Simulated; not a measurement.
# LuSc2N3: one candidate of a structure search, part 2 of 3

Where does this trial cell of LuSc2N3 go when cell and atoms are let free?

DFT PBE, scalar-relativistic, plane waves, PAW. Earlier steps stand in the parts before.

### Step 4. Coarse relaxation, continued

The end of the coarse run is made exact in the group found at a tolerance of 0.06 Å and reduced to its primitive cell.

input.yaml

```yaml
crystal:
  lattice:
    - [3.2576349274, 0.0, 0.0]
    - [0.0, 3.2576349274, 0.0]
    - [0.0, 0.0, 8.7014894107]
  atoms:
    - { symbol: Lu, position: [0.0, 0.0, 0.2708519012] }
    - { symbol: Sc, position: [0.5, 0.5, 0.6079665441] }
    - { symbol: Sc, position: [0.5, 0.5, 0.9429882208] }
    - { symbol: "N", position: [0.5, 0.0, 0.7574383836] }
    - { symbol: "N", position: [0.0, 0.5, 0.7574383836] }
    - { symbol: "N", position: [0.0, 0.0, 0.0402334366] }
basis:
  ecutwfc: 420
kpoints:
  mp_grid: { grid: [6, 6, 2] }
hamiltonian:
  xc: pbe
scf:
  occupations: { method: gaussian, width: 0.1 }
  lower_state_search: "off"
output:
  forces: true
  stress: true
  eigenvalues: true
relax:
  adjacent_minimum: "off"
  f_tol: 0.04
  max_steps: 70
  cell: { stress_tol: 0.4 }
```

Run with:

```console
$ dft run input.yaml --threads 1 --pin off --max-ram 2560MiB --backend cpu --events-out ev --progress --plain --runs-dir out
```

Log:

```text
Warning: RAYON_NUM_THREADS=1 ignored (pool sized by the plan → 1); use --threads N
Engine: dft, aarch64-unknown-linux-gnu
Pseudopotentials: kind: paw
Pseudopotential: Lu, paw, valence charge 25, recommended cutoff 420 eV (normal), Lu.paw
Pseudopotential: Sc, paw, valence charge 11, recommended cutoff 420 eV (normal), Sc.paw
Pseudopotential: N, paw, valence charge 5, recommended cutoff 420 eV (normal), N.paw
Functional definition: PBE
  parameter kappa = 0.804
  parameter beta = 0.06672455060314922
  exchange = pbe_x(kappa = kappa, mu = beta*pi^2/3)
  correlation = pbe_c(beta = beta)
Crystal: 6 atoms, lattice volume = 92.342 Å³
Basis set: ecut = 420 eV, 1837 PW (Γ), exchange–correlation on 48×48×120 points (8 copies of the dense FFT grid, shifted against one another)
Bands: 38, of which v1, the nominal top of the filled ones, is band 31 counted from 1 (30 counted from 0)
Symmetry: 8 space group operations
Space group: P4mm (ITA 99), of the structure as read, at distance tolerance 4.5e-5 Å
k-points: 20 of 72
Non-local potential: Lu, projectors of the file, l = 0: 3, l = 1: 2, l = 2: 2, l = 3: 3
Non-local potential: Sc, projectors of the file, l = 0: 3, l = 1: 2, l = 2: 3, l = 3: 1
Non-local potential: N, projectors of the file, l = 0: 2, l = 1: 2, l = 2: 1
PAW form: soft (Blöchl's): semilocal exchange-correlation on the pseudo side does not see the compensation charge
PAW one-centre angular grid: Lu, 590 points (default); XC on 64 Gauss nodes
PAW one-centre angular grid: Sc, 590 points (default); XC on 64 Gauss nodes
PAW one-centre angular grid: N, 110 points (default); XC on 64 Gauss nodes
Initial density: superposition of atomic densities (neutral atoms: chi_scale 0, normalization atom), corrected by the library's trained network
Initial wavefunctions: pseudopotential atomic-orbital guess
Functional: x = pbe(κ = 0.804, μ = 0.2195149727645171), c = pbe(β = 0.06672455060314922)
SCF iter   1: F=—  HF=-20158.153210 eV  |F-HF|=—  |Δ(HF+E_count)|=         —  Δρ=1.00e-2  dr2=6.06e-1  ethr=1.77e-3  ⟨swp⟩=6.4  Hψ=3370  notcnv=0
preconditioner: auto → Kerker (q_TF=auto, 2.553 Å⁻¹)  [metal: Δε(μ)=0.029 eV  Ē_g=14.268 eV  σ=0.100 eV  W_gap=0.16  n_scr=26 (ndim 8)  ℏωp=28.9 eV  f_vac=0.000  D(μ)=3.75/eV (n_scr^D=26)]
SCF iter   2: F=—  HF=-20158.119590 eV  |F-HF|=—  |Δ(HF+E_count)|=   3.36e-2  Δρ=5.39e-3  dr2=2.36e-1  ethr=9.78e-4  ⟨swp⟩=2.5  Hψ=1311  notcnv=0  defer=6
SCF iter   3: F=—  HF=-20158.099367 eV  |F-HF|=—  |Δ(HF+E_count)|=   2.02e-2  Δρ=2.46e-3  dr2=1.65e-2  ethr=3.81e-4  ⟨swp⟩=2.4  Hψ=1196  notcnv=0  defer=6
SCF iter   4: F=—  HF=-20158.097165 eV  |F-HF|=—  |Δ(HF+E_count)|=   2.20e-3  Δρ=1.95e-3  dr2=5.39e-3  ethr=2.65e-5  ⟨swp⟩=3.0  Hψ=1656  notcnv=0  defer=40
SCF iter   5: F=—  HF=-20158.094623 eV  |F-HF|=—  |Δ(HF+E_count)|=   2.54e-3  Δρ=8.71e-4  dr2=6.32e-4  ethr=8.69e-6  ⟨swp⟩=3.0  Hψ=1535  notcnv=0  defer=40
SCF iter   6: F=—  HF=-20158.094506 eV  |F-HF|=—  |Δ(HF+E_count)|=   1.18e-4  Δρ=2.33e-4  dr2=6.53e-5  ethr=1.02e-6  ⟨swp⟩=2.1  Hψ=1310  notcnv=0  defer=40
SCF iter   7: F=—  HF=-20158.094571 eV  |F-HF|=—  |Δ(HF+E_count)|=   6.54e-5  Δρ=8.41e-5  dr2=9.18e-6  ethr=1.05e-7  ⟨swp⟩=2.0  Hψ=1227  notcnv=0  defer=40
SCF iter   8: F=—  HF=-20158.094572 eV  |F-HF|=—  |Δ(HF+E_count)|=   9.51e-7  Δρ=2.81e-5  dr2=1.38e-6  ethr=1.48e-8  ⟨swp⟩=2.1  Hψ=1328  notcnv=0  defer=40
SCF iter   9: F=—  HF=-20158.094572 eV  |F-HF|=—  |Δ(HF+E_count)|=   1.14e-7  Δρ=9.04e-6  dr2=2.57e-7  ethr=2.22e-9  ⟨swp⟩=2.0  Hψ=1189  notcnv=0  defer=40
SCF iter  10: F=-20158.094572 eV  HF=-20158.094572 eV  |F-HF|=2.31e-8  |Δ(HF+E_count)|=   9.03e-9  Δρ=4.37e-6  dr2=3.16e-8  ethr=1.61e-10  ⟨swp⟩=14.5  Hψ=4852  notcnv=0
SCF 1 converged in 10 iterations: F = -20158.094572 eV  dr2 = 3.16e-8
relax step   1: F+E_penalty+E_count = -20158.09457168 eV  Δ(F+E_penalty+E_count) = +0.000e0 eV  max|allowed force component| = 2.679e-1 eV/Å  Δτ_max = 0.0000 Å  P = -0.209 GPa  Ω = 92.342 Å³  (10 SCF iters, dr2 threshold 1.00e-7 eV, accepted)
Crystal: 6 atoms, lattice volume = 91.218 Å³
Basis set: ecut = 420 eV, 1797 PW (Γ), exchange–correlation on 48×48×120 points (8 copies of the dense FFT grid, shifted against one another)
Initial density: handed on by an earlier stage of this run
Initial wavefunctions: those handed on with the density
iter 1 solved again at ethr=5.34e-4 eV; its pass at ethr=3.10e-3 eV (dr2=3.31e-1 eV) is discarded
SCF iter   1: F=—  HF=-20158.125166 eV  |F-HF|=—  |Δ(HF+E_count)|=         —  Δρ=1.19e-2  dr2=3.39e-1  ethr=5.34e-4  ⟨swp⟩=1.8  Hψ=4877  notcnv=0
preconditioner: auto → Kerker (q_TF=auto, 2.558 Å⁻¹)  [metal: Δε(μ)=0.053 eV  Ē_g=14.197 eV  σ=0.100 eV  W_gap=0.29  n_scr=26 (ndim 8)  ℏωp=29.1 eV  f_vac=0.000  D(μ)=2.85/eV (n_scr^D=18)]
SCF iter   2: F=—  HF=-20158.099164 eV  |F-HF|=—  |Δ(HF+E_count)|=   2.60e-2  Δρ=5.69e-3  dr2=1.11e-1  ethr=5.34e-4  ⟨swp⟩=2.9  Hψ=1239  notcnv=0
SCF iter   3: F=—  HF=-20158.098542 eV  |F-HF|=—  |Δ(HF+E_count)|=   6.21e-4  Δρ=2.99e-3  dr2=1.89e-2  ethr=1.79e-4  ⟨swp⟩=3.7  Hψ=1431  notcnv=0  defer=3
SCF iter   4: F=—  HF=-20158.087804 eV  |F-HF|=—  |Δ(HF+E_count)|=   1.07e-2  Δρ=1.84e-3  dr2=6.84e-3  ethr=3.05e-5  ⟨swp⟩=2.9  Hψ=1568  notcnv=0  defer=4
SCF iter   5: F=—  HF=-20158.086734 eV  |F-HF|=—  |Δ(HF+E_count)|=   1.07e-3  Δρ=7.92e-4  dr2=1.45e-3  ethr=1.10e-5  ⟨swp⟩=2.0  Hψ=1199  notcnv=0  defer=4
SCF iter   6: F=—  HF=-20158.086614 eV  |F-HF|=—  |Δ(HF+E_count)|=   1.20e-4  Δρ=3.44e-4  dr2=3.04e-4  ethr=2.34e-6  ⟨swp⟩=2.2  Hψ=1209  notcnv=0  defer=4
SCF iter   7: F=—  HF=-20158.086682 eV  |F-HF|=—  |Δ(HF+E_count)|=   6.83e-5  Δρ=9.07e-5  dr2=2.12e-5  ethr=4.90e-7  ⟨swp⟩=2.0  Hψ=1336  notcnv=0  defer=4
SCF iter   8: F=—  HF=-20158.086676 eV  |F-HF|=—  |Δ(HF+E_count)|=   6.04e-6  Δρ=3.33e-5  dr2=2.30e-6  ethr=3.42e-8  ⟨swp⟩=2.2  Hψ=1410  notcnv=0  defer=4
SCF iter   9: F=-20158.086675 eV  HF=-20158.086676 eV  |F-HF|=3.79e-7  |Δ(HF+E_count)|=   3.74e-7  Δρ=1.23e-5  dr2=2.77e-7  ethr=9.68e-10  ⟨swp⟩=14.2  Hψ=5337  notcnv=0
SCF 2 converged in 9 iterations: F = -20158.086675 eV  dr2 = 2.77e-7
relax step   2: F+E_penalty+E_count = -20158.08667522 eV  Δ(F+E_penalty+E_count) = +7.896e-3 eV  max|allowed force component| = 2.598e-1 eV/Å  Δτ_max = 0.0650 Å  P = +0.356 GPa  Ω = 91.218 Å³  energy of the carried Pulay correction = +2.231e-3 eV  (9 SCF iters, dr2 threshold 6.00e-7 eV, rejected (line search))
Crystal: 6 atoms, lattice volume = 92.090 Å³
iter 1 solved again at ethr=5.97e-4 eV; its pass at ethr=3.10e-3 eV (dr2=3.70e-1 eV) is discarded
SCF iter   1: F=—  HF=-20158.137671 eV  |F-HF|=—  |Δ(HF+E_count)|=         —  Δρ=1.15e-2  dr2=3.74e-1  ethr=5.97e-4  ⟨swp⟩=1.8  Hψ=4599  notcnv=0
preconditioner: auto → Kerker (q_TF=auto, 2.554 Å⁻¹)  [metal: Δε(μ)=0.045 eV  Ē_g=14.334 eV  σ=0.100 eV  W_gap=0.25  n_scr=26 (ndim 8)  ℏωp=29.0 eV  f_vac=0.000  D(μ)=3.17/eV (n_scr^D=26)]
SCF iter   2: F=—  HF=-20158.107250 eV  |F-HF|=—  |Δ(HF+E_count)|=   3.04e-2  Δρ=5.34e-3  dr2=1.21e-1  ethr=5.97e-4  ⟨swp⟩=3.0  Hψ=1319  notcnv=0
SCF iter   3: F=—  HF=-20158.105990 eV  |F-HF|=—  |Δ(HF+E_count)|=   1.26e-3  Δρ=3.11e-3  dr2=2.09e-2  ethr=1.95e-4  ⟨swp⟩=3.2  Hψ=1364  notcnv=0  defer=11
SCF iter   4: F=—  HF=-20158.094117 eV  |F-HF|=—  |Δ(HF+E_count)|=   1.19e-2  Δρ=1.79e-3  dr2=6.83e-3  ethr=3.37e-5  ⟨swp⟩=2.8  Hψ=1544  notcnv=0  defer=14
SCF iter   5: F=—  HF=-20158.093145 eV  |F-HF|=—  |Δ(HF+E_count)|=   9.72e-4  Δρ=7.04e-4  dr2=2.13e-3  ethr=1.10e-5  ⟨swp⟩=2.0  Hψ=1162  notcnv=0  defer=12
SCF iter   6: F=—  HF=-20158.092943 eV  |F-HF|=—  |Δ(HF+E_count)|=   2.02e-4  Δρ=3.04e-4  dr2=2.24e-4  ethr=3.43e-6  ⟨swp⟩=2.0  Hψ=1172  notcnv=0  defer=12
SCF iter   7: F=—  HF=-20158.092921 eV  |F-HF|=—  |Δ(HF+E_count)|=   2.22e-5  Δρ=1.03e-4  dr2=2.93e-5  ethr=3.61e-7  ⟨swp⟩=2.0  Hψ=1334  notcnv=0  defer=12
SCF iter   8: F=—  HF=-20158.093002 eV  |F-HF|=—  |Δ(HF+E_count)|=   8.06e-5  Δρ=4.58e-5  dr2=3.39e-6  ethr=4.72e-8  ⟨swp⟩=2.0  Hψ=1117  notcnv=0  defer=12
SCF iter   9: F=—  HF=-20158.093003 eV  |F-HF|=—  |Δ(HF+E_count)|=   1.81e-6  Δρ=1.71e-5  dr2=4.09e-7  ethr=5.47e-9  ⟨swp⟩=2.0  Hψ=1341  notcnv=0  defer=12
SCF iter  10: F=—  HF=-20158.093003 eV  |F-HF|=—  |Δ(HF+E_count)|=   3.43e-8  Δρ=5.43e-6  dr2=4.36e-8  ethr=6.60e-10  ⟨swp⟩=2.0  Hψ=1308  notcnv=0  defer=12
SCF iter  11: F=—  HF=-20158.093003 eV  |F-HF|=—  |Δ(HF+E_count)|=   1.33e-8  Δρ=2.95e-6  dr2=1.12e-8  ethr=7.03e-11  ⟨swp⟩=3.0  Hψ=1543  notcnv=0  defer=12
SCF iter  12: F=-20158.093003 eV  HF=-20158.093003 eV  |F-HF|=5.13e-10  |Δ(HF+E_count)|=  9.24e-10  Δρ=1.20e-6  dr2=1.56e-9  ethr=6.19e-12  ⟨swp⟩=14.2  Hψ=5096  notcnv=0
SCF 3 converged in 12 iterations: F = -20158.093003 eV  dr2 = 1.56e-9
relax step   3: F+E_penalty+E_count = -20158.09300338 eV  Δ(F+E_penalty+E_count) = +1.568e-3 eV  max|allowed force component| = 4.301e-1 eV/Å  Δτ_max = 0.0260 Å  P = +0.476 GPa  Ω = 92.090 Å³  energy of the carried Pulay correction = +4.970e-4 eV  (12 SCF iters, rejected (line search))
[... 14 lines left out ...]
relax step   4: F+E_penalty+E_count = -20158.09756549 eV  Δ(F+E_penalty+E_count) = -2.994e-3 eV  max|allowed force component| = 6.312e-2 eV/Å  Δτ_max = 0.0130 Å  P = +0.228 GPa  Ω = 92.165 Å³  energy of the carried Pulay correction = +3.488e-4 eV  (10 SCF iters, accepted)
[... 12 lines left out ...]
relax step   5: F+E_penalty+E_count = -20158.09753207 eV  Δ(F+E_penalty+E_count) = +3.342e-5 eV  max|allowed force component| = 4.977e-2 eV/Å  Δτ_max = 0.0061 Å  P = -0.070 GPa  Ω = 92.351 Å³  energy of the carried Pulay correction = -1.812e-5 eV  (8 SCF iters, dr2 threshold 2.49e-7 eV, accepted)
[... 11 lines left out ...]
relax step   6: F+E_penalty+E_count = -20158.09785957 eV  Δ(F+E_penalty+E_count) = -3.275e-4 eV  max|allowed force component| = 1.554e-3 eV/Å  Δτ_max = 0.0027 Å  P = +0.004 GPa  Ω = 92.264 Å³  energy of the carried Pulay correction = +1.529e-4 eV  (7 SCF iters, dr2 threshold 1.55e-7 eV, accepted)
Initial wavefunctions: pseudopotential atomic-orbital guess (no wavefunctions were taken with the density)
iter 1 solved again at ethr=1.61e-7 eV; its pass at ethr=3.10e-3 eV (dr2=1.00e-4 eV) is discarded
SCF iter   1: F=—  HF=-20158.097482 eV  |F-HF|=—  |Δ(HF+E_count)|=         —  Δρ=2.05e-5  dr2=9.10e-8  ethr=1.61e-7  ⟨swp⟩=4.2  Hψ=6327  notcnv=0
preconditioner: auto → Kerker (q_TF=auto, 2.553 Å⁻¹)  [metal: Δε(μ)=0.054 eV  Ē_g=14.258 eV  σ=0.100 eV  W_gap=0.29  n_scr=26 (ndim 8)  ℏωp=28.9 eV  f_vac=0.000  D(μ)=3.03/eV (n_scr^D=26)]
SCF iter   2: F=—  HF=-20158.097577 eV  |F-HF|=—  |Δ(HF+E_count)|=   9.53e-5  Δρ=9.91e-6  dr2=2.49e-8  ethr=1.47e-10  ⟨swp⟩=3.6  Hψ=2096  notcnv=0
SCF iter   3: F=—  HF=-20158.097577 eV  |F-HF|=—  |Δ(HF+E_count)|=   4.88e-8  Δρ=3.42e-6  dr2=8.27e-9  ethr=4.02e-11  ⟨swp⟩=2.2  Hψ=1097  notcnv=0
iter 4 did not close the SCF: its close was put off for the readings that it lacked (scf_convergence_deferred on its scf_iter line)
SCF iter   4: F=-20158.097577 eV  HF=-20158.097577 eV  |F-HF|=1.89e-9  |Δ(HF+E_count)|=   5.81e-9  Δρ=7.20e-7  dr2=2.28e-9  ethr=1.33e-11  ⟨swp⟩=2.2  Hψ=1288  notcnv=0
iter 5 did not close the SCF: its close was put off for the readings that it lacked (scf_convergence_deferred on its scf_iter line)
SCF iter   5: F=-20158.097577 eV  HF=-20158.097577 eV  |F-HF|=1.20e-9  |Δ(HF+E_count)|=  1.82e-11  Δρ=6.57e-7  dr2=4.21e-10  ethr=3.68e-12  ⟨swp⟩=2.1  Hψ=1329  notcnv=0
SCF iter   6: F=-20158.097577 eV  HF=-20158.097577 eV  |F-HF|=2.55e-10  |Δ(HF+E_count)|=  2.66e-10  Δρ=3.68e-7  dr2=1.54e-10  ethr=1.00e-12  ⟨swp⟩=6.2  Hψ=4387  notcnv=0
SCF 7 converged in 6 iterations: F = -20158.097577 eV  dr2 = 1.54e-10
relax step   7: F+E_penalty+E_count = -20158.09757737 eV  Δ(F+E_penalty+E_count) = +2.822e-4 eV  max|allowed force component| = 1.326e-3 eV/Å  Δτ_max = 0.0000 Å  P = +0.000 GPa  Ω = 92.264 Å³  stress off target by 1.09e-3 GPa  SCF on the basis re-selected at this cell (its energy is not comparable with the rows above)  (6 SCF iters)
basis re-selected at this cell: Δ(F+E_penalty+E_count) = +2.822e-4 eV, ΔP = -0.003 GPa vs the last step (what re-selecting the basis moved, of the pressure what is left beyond the Pulay correction that the steps carried, after the strain that the cell walked since its last selection, with what the two solves' SCF thresholds leave and, on support functions, any second-order correction that the steps lacked; it is no measure of the basis error at this ecutwfc). This SCF's stress stands 1.09e-3 GPa from its target on what of the cell is left free (relax.cell.stress_tol is 4.00e-1 GPa) and its largest allowed force component is 1.33e-3 eV/Å (relax.f_tol is 4.00e-2 eV/Å): within both
SCF converged after 6 iterations
Free energy (F): -20158.097577 eV
Harris-Foulkes:  -20158.097577 eV  (|F-HF|=2.55e-10)
Internal energy: -20158.082433 eV  (E = F + TS)
E sigma→0 (E₀):  -20158.090005 eV
Entropy (-TS):   -0.015145 eV (-2.524 meV/atom)
Fermi energy:    10.811916 eV
--- Per-component energies (eV) ---
  E_band       = -300.446631
  E_kinetic    = 1328.763076
  E_local      = -9547.401197  (includes V_loc(G=0)·N_el)
  E_nonlocal   = 876.150774
  E_hartree    = 3861.591221
  E_xc         = -608.424764
  E_vxc        = -747.470641  (∫ρ·V_xc dr)
  E_paw        = -9663.823277  (= ΣΔE_a)
  E_vpaw       = 66.327865  (= ΣTr[D̂ρ^β])
  E_aug_tail   = 0.000334  (compensation charges beyond the density's cutoff)
  E_ewald      = -6404.938601
  E_smearing   = -0.015145  (= −TS)
  E_closure    = -0.000000  (closes the sum)
  Σ components = -20158.097577   (vs F -20158.097577, Δ=0.00e0)
--- Forces (eV/Å), atoms counted from 1 ---
  atom   1  Lu     0.00000000     0.00000000    -0.00123139
  atom   2  Sc    -0.00000000     0.00000000     0.00132693
  atom   3  Sc    -0.00000000     0.00000000     0.00066017
  atom   4  N      0.00000000     0.00000000    -0.00029553
  atom   5  N     -0.00000000     0.00000000    -0.00029553
  atom   6  N      0.00000000     0.00000000    -0.00015947
  max |Σ_I F_I| component: 5.18e-6 eV/Å
--- Stress (GPa, compression-positive) ---
        0.000175       0.000000      -0.000000
        0.000000       0.000175       0.000000
       -0.000000       0.000000       0.001091
  P = ⅓ Tr σ = 0.0005 GPa (0.005 kbar)
--- Band table (eV; the first three rows and the last of 20) ---
  k-point 0: bands = ["-44.7152", "-37.8750", "-37.7092", "-16.8217", "-16.3870", "-16.3483", "-16.3483", "-16.2859", "-16.2859", "-15.4471", "-15.3393", "-15.3393", "-4.3093", "-1.6050", "-0.2348", "5.7598", "6.4173", "6.4173", "6.4592", "6.5109", "6.5309", "6.5389", "6.5389", "6.6287", "6.6287", "7.3116", "8.3276", "9.2818", "10.0766", "10.0766", "10.7581", "11.4137", "12.3673", "12.3673", "13.2561", "13.5282", "14.7323", "14.8109"]
  k-point 1: bands = ["-44.7152", "-37.8750", "-37.7092", "-16.8264", "-16.3790", "-16.3480", "-16.3480", "-16.2861", "-16.2861", "-15.4507", "-15.3393", "-15.3393", "-4.3011", "-1.6263", "-0.2347", "6.1627", "6.4176", "6.4176", "6.4597", "6.5168", "6.5309", "6.5429", "6.5429", "6.6234", "6.6234", "6.8174", "8.3197", "9.2442", "10.0770", "10.0770", "10.7681", "11.4863", "12.3986", "12.3986", "13.2545", "13.3858", "14.7781", "14.7781"]
  k-point 2: bands = ["-44.7098", "-37.8696", "-37.7029", "-16.8060", "-16.4279", "-16.3736", "-16.3553", "-16.3421", "-16.2806", "-15.4574", "-15.4340", "-15.3293", "-4.0814", "-1.4956", "-0.6064", "6.0697", "6.4011", "6.4300", "6.4653", "6.5257", "6.5267", "6.5429", "6.5487", "6.8398", "6.8445", "7.7225", "8.3509", "9.4043", "9.5198", "9.9591", "10.8566", "11.6757", "11.7036", "11.9326", "13.3120", "13.9594", "14.4783", "14.6174"]
  k-point 19: bands = ["-44.6721", "-37.8325", "-37.6592", "-16.6847", "-16.6211", "-16.6211", "-16.5117", "-16.5117", "-16.3068", "-15.7387", "-15.7387", "-15.3508", "-2.1014", "-2.1014", "-1.0513", "5.1987", "5.4105", "6.4088", "6.4088", "6.4786", "6.4786", "6.4862", "6.5347", "6.5472", "8.0537", "8.0537", "8.6056", "8.6056", "9.4386", "9.8491", "11.9269", "11.9269", "11.9289", "12.1333", "14.1003", "14.4099", "15.4072", "15.4072"]
--- Relaxed structure (6 steps of the walk, 4 accepted, 1 SCFs on fresh bases) ---
  F+E_penalty+E_count = -20158.09757737 eV   max|allowed force component| = 1.326e-3 eV/Å   (the final SCF, on the basis selected at the relaxed cell)
  cell:  # Å, volume = 92.2644 Å³
    - [3.261125537183703, 0.0, -4.155170436308128e-83]
    - [0.0, 3.261125537183703, 0.0]
    - [-1.1098902227219804e-82, 0.0, 8.67558904175355]
  atoms:
    - { symbol: Lu, position: [5.182897798474511e-83, 0.0, 0.2725660208971859] }
    - { symbol: Sc, position: [0.5, 0.5, 0.6071482845519071] }
    - { symbol: Sc, position: [0.5, 0.5, 0.9425648625727573] }
    - { symbol: N, position: [0.5, 0.0, 0.7560781301185229] }
    - { symbol: N, position: [-2.149006404245529e-83, 0.5, 0.7560781301185229] }
    - { symbol: N, position: [1.927785156749666e-83, 0.0, 0.042481441641104185] }
```

Run time: 70 s. Hardware: 1 thread of Arm Neoverse V1, shared host; peak memory 0.37 GiB.

Relaxation path:

```csv
step,energy from step 1 (eV/cell),largest force component (eV/Å),pressure (GPa),volume (Å³)
1,0.0000,0.2679,-0.21,92.34
2,0.0079,0.2598,0.36,91.22
3,0.0016,0.4301,0.48,92.09
4,-0.0030,0.0631,0.23,92.17
5,-0.0030,0.0498,-0.07,92.35
6,-0.0033,0.0016,0.00,92.26
7,-0.0030,0.0013,0.00,92.26
```

Step 1 is the start. Step 7 repeats the geometry before it on a plane-wave basis chosen anew for that cell, so its energy need not be comparable with the rows above. Steps 2, 3 were tried and not accepted.

|  | before | after | change |
| --- | --- | --- | --- |
| a (Å) | 3.258 | 3.261 | +0.1 % |
| b (Å) | 3.258 | 3.261 | +0.1 % |
| c (Å) | 8.701 | 8.676 | -0.3 % |
| volume (Å³/atom) | 15.39 | 15.38 | -0.1 % |
| shortest distance (Å) | 2.007 | 1.996 | -0.5 % |
| space group (0.01 Å) | P4mm | P4mm | same |

The run keeps the 8 symmetry operations of the start, so it could not have lowered the symmetry.

### Step 5. Spin check on a coarse mesh

input.yaml

```yaml
crystal:
  lattice:
    - [3.2611255372, 0.0, 0.0]
    - [0.0, 3.2611255372, 0.0]
    - [0.0, 0.0, 8.6755890418]
  atoms:
    - { symbol: Lu, position: [0.0, 0.0, 0.2725660209] }
    - { symbol: Sc, position: [0.5, 0.5, 0.6071482846], spin: 1.0 }
    - { symbol: Sc, position: [0.5, 0.5, 0.9425648626], spin: 1.0 }
    - { symbol: "N", position: [0.5, 0.0, 0.7560781301] }
    - { symbol: "N", position: [0.0, 0.5, 0.7560781301] }
    - { symbol: "N", position: [0.0, 0.0, 0.0424814416] }
basis:
  ecutwfc: 420
kpoints:
  mp_grid: { grid: [6, 6, 2] }
hamiltonian:
  xc: pbe
scf:
  occupations: { method: gaussian, width: 0.1 }
  lower_state_search: "off"
output:
  forces: true
  stress: true
  eigenvalues: true
  populations: true
magnetization:
  spin_polarized: true
```

Run with:

```console
$ dft run input.yaml --threads 1 --pin off --max-ram 2560MiB --backend cpu --events-out ev --progress --plain --runs-dir out
```

Log (excerpt; [...] marks lines left out):

```text
[...]
SCF converged after 22 iterations
Magnetization: 0.0001 μB (31.0000 up, 31.0000 down)
Absolute magnetization: 0.0001 μB (∫|ρ↑−ρ↓|, with the PAW one-centre terms)
Spin contamination: 0.0000 ħ² per cell (⟨S²⟩ above its minimum at these occupations)
[...]
        0.000000       0.000164       0.000000
        0.000000       0.000000       0.001128
  P = ⅓ Tr σ = 0.0005 GPa (0.005 kbar)
--- Band table (eV; the first three rows and the last of 40) ---
[...]
--- Löwdin populations: 6 sites ---
  site symbol       q [e]    m [muB]
     0     Lu     24.9017     0.0000
     1     Sc     10.3324     0.0000
     2     Sc      9.9858     0.0000
     3      N      5.4337     0.0000
     4      N      5.4337     0.0000
     5      N      5.7034     0.0000
  spilling = 0.003374 (of n_electrons = 62.000000)
```

It took 44 s on 1 thread of Arm Neoverse V1, shared host; peak memory 0.4 GiB.

By site:

```
atom  Löwdin electrons
 Lu1             24.90
 Sc2             10.33
 Sc3              9.99
  N4              5.43
  N5              5.43
  N6              5.70
```

The Löwdin counts miss 0.21 of the 62 electrons, which the atomic orbitals do not span, so they are no charges.

The same cell is solved with trial moments on Sc. The largest site moment that stays is 0.00 μB and the cell's total 0.00 μB. The workflow keeps spin only above 0.25 μB on a site, so the next run goes without spin.

(Part 2 of 3 ends here.)
